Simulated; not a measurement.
# FH5OSSi2: vertical energies of changing the electron count from a Python script

What does it cost to change the electron count of FH5OSSi2? A script is to give vertical energies of changing the electron count; the system is FH5OSSi2. SMILES: O[Si](F)([SiH3])S.

Computed with an electronic-structure code, driven from Python. Level of theory: CAM-B3LYP/def2-SVPD.

### 1 Starting point

Bond lengths: O1–Si2 1.603 Å, Si2–F3 1.585 Å, Si2–Si4 2.347 Å, Si2–S5 2.140 Å, O1–H6 0.970 Å, Si4–H7 1.446 Å, Si4–H8 1.504 Å, Si4–H9 1.497 Å, S5–H10 1.345 Å. Angles: O1–Si2–F3 106.3°, O1–Si2–Si4 115.7°, O1–Si2–S5 104.8°, F3–Si2–Si4 110.3°, F3–Si2–S5 108.0°, Si4–Si2–S5 111.4°, Si2–O1–H6 118.7°, Si2–Si4–H7 111.8°, Si2–Si4–H8 109.6°, Si2–Si4–H9 108.7°, H7–Si4–H8 108.3°, H7–Si4–H9 111.1°, H8–Si4–H9 107.3°, Si2–S5–H10 96.4°.

Input file fh5ossi2.xyz:

```xyz
10

O    -1.91270    0.23820    0.73170
Si   -0.32250    0.06420    0.63090
F     0.30050    1.03570    1.71740
Si    0.61510    0.49260   -1.47810
S     0.04590   -1.95010    1.25370
H    -2.33840    0.13090    1.59630
H     2.03820    0.23890   -1.49520
H    -0.03350   -0.39190   -2.50680
H     0.31510    1.90880   -1.85770
H     1.37540   -1.81850    1.41070
```

### 2 The script

Contents of run_ip.py:

```python
"""Vertical ionisation energy and electron affinity of FH5OSSi2."""

import dft as az

BASIS_SET = "def2-SVPD"
XC = "CAM-B3LYP"


def energy(molecule, charge=0, unpaired=0):
    calc = molecule.calculation().basis(gaussian=BASIS_SET).functional(XC)
    if charge:
        calc = calc.charge(charge)
    if unpaired:
        calc = calc.spin("collinear", total=unpaired)
    return calc.run(threads=1).report["free_energy_ev"]


def main() -> None:
    geometry = az.Crystal.molecule_from_extxyz("fh5ossi2.xyz")

    # delta-SCF style differences, no relaxation
    parent = energy(geometry, 0, 0)
    cation = energy(geometry, 1, 1)
    print(f"E(N)   = {parent:.5f} eV")
    print(f"E(N-1) = {cation:.5f} eV  (1 unpaired)")
    print(f"vertical ionisation energy {cation - parent:.3f} eV")
    anion = energy(geometry, -1, 1)
    print(f"E(N+1) = {anion:.5f} eV  (1 unpaired)")
    print(f"vertical electron affinity {parent - anion:.3f} eV" + ("" if anion < parent else " (unbound in this basis)"))
    print(f"fundamental gap IP - EA = {cation + anion - 2 * parent:.3f} eV")


if __name__ == "__main__":
    main()
```

### 3 The calls as engine input

The package turns the script's settings into the engine's input (first run):

```yaml
crystal:
  periodic: [false, false, false]
  atoms:
    - { symbol: O, position_ang: [-1.9127, 0.2382, 0.7317] }
    - { symbol: Si, position_ang: [-0.3225, 0.0642, 0.6309] }
    - { symbol: F, position_ang: [0.3005, 1.0357, 1.7174] }
    - { symbol: Si, position_ang: [0.6151, 0.4926, -1.4781] }
    - { symbol: S, position_ang: [0.0459, -1.9501, 1.2537] }
    - { symbol: H, position_ang: [-2.3384, 0.1309, 1.5963] }
    - { symbol: H, position_ang: [2.0382, 0.2389, -1.4952] }
    - { symbol: H, position_ang: [-0.0335, -0.3919, -2.5068] }
    - { symbol: H, position_ang: [0.3151, 1.9088, -1.8577] }
    - { symbol: H, position_ang: [1.3754, -1.8185, 1.4107] }
basis:
  gaussian:
    orbitals: def2-SVPD
hamiltonian:
  xc: cam_b3lyp
```

### 4 Running it

Run with:

```console
$ python run_ip.py
```

The log of the run:

```text
E(N)   = -31427.33188 eV
E(N-1) = -31417.47883 eV  (1 unpaired)
vertical ionisation energy 9.853 eV
E(N+1) = -31426.27731 eV  (1 unpaired)
vertical electron affinity -1.055 eV (unbound in this basis)
fundamental gap IP - EA = 10.908 eV
```

Run time: 2 min. Hardware: 1 thread of Arm Neoverse V2, shared host; peak memory 1.2 GiB.

### 5 Inputs of later runs

The engine's inputs for the other runs:

Run 2, against run 1:

```diff
@@ -18,0 +19,4 @@
+magnetization:
+  spin_polarized: true
+  initial_magnetization: 1.0
+total_charge: 1.0
```

Run 3, against run 1:

```diff
@@ -18,0 +19,4 @@
+magnetization:
+  spin_polarized: true
+  initial_magnetization: 1.0
+total_charge: -1.0
```

### 6 The engine's runs

The 3 runs, in the order started:

| run | system | unpaired or total moment | energy (eV) | <S²> | SCF cycles | CPU time (s) |
| --- | --- | --- | --- | --- | --- | --- |
| 1 | FH5OSSi2 | not set | -31427.3319 | 0.00 | 17 | 9 |
| 2 | FH5OSSi2, charge +1 | 1 | -31417.4788 | 0.76 | 34 | 32 |
| 3 | FH5OSSi2, charge -1 | 1 | -31426.2773 | 0.75 | 59 | 76 |

Totals carry meaning only in balanced differences at one level of theory.

### 7 Outcome

| quantity | value |
| --- | --- |
| vertical ionisation energy | 9.853 eV |
| vertical electron affinity | -1.055 eV |
| runs compared | 3 |

The ionisation energy is a difference of two total energies at the neutral geometry. The added electron isn't bound in this basis, so the negative affinity reflects the basis as much as the molecule. At this unrelaxed geometry removing an electron costs 9.85 eV and an added one is unbound in this basis (by 1.05 eV). What to keep in mind:
- The geometry is a force-field or estimated start, not a minimum of this method, and the basis set is short of its limit. All parts are taken at fixed geometry, without zero-point energy. At an unrelaxed start these energies can be a whole eV from those at the minimum, and a small affinity can change sign.
- A negative electron affinity means that the anion is unbound here; its size hangs on the basis and tends to about zero as the basis grows, and so does its part in any gap built on it.
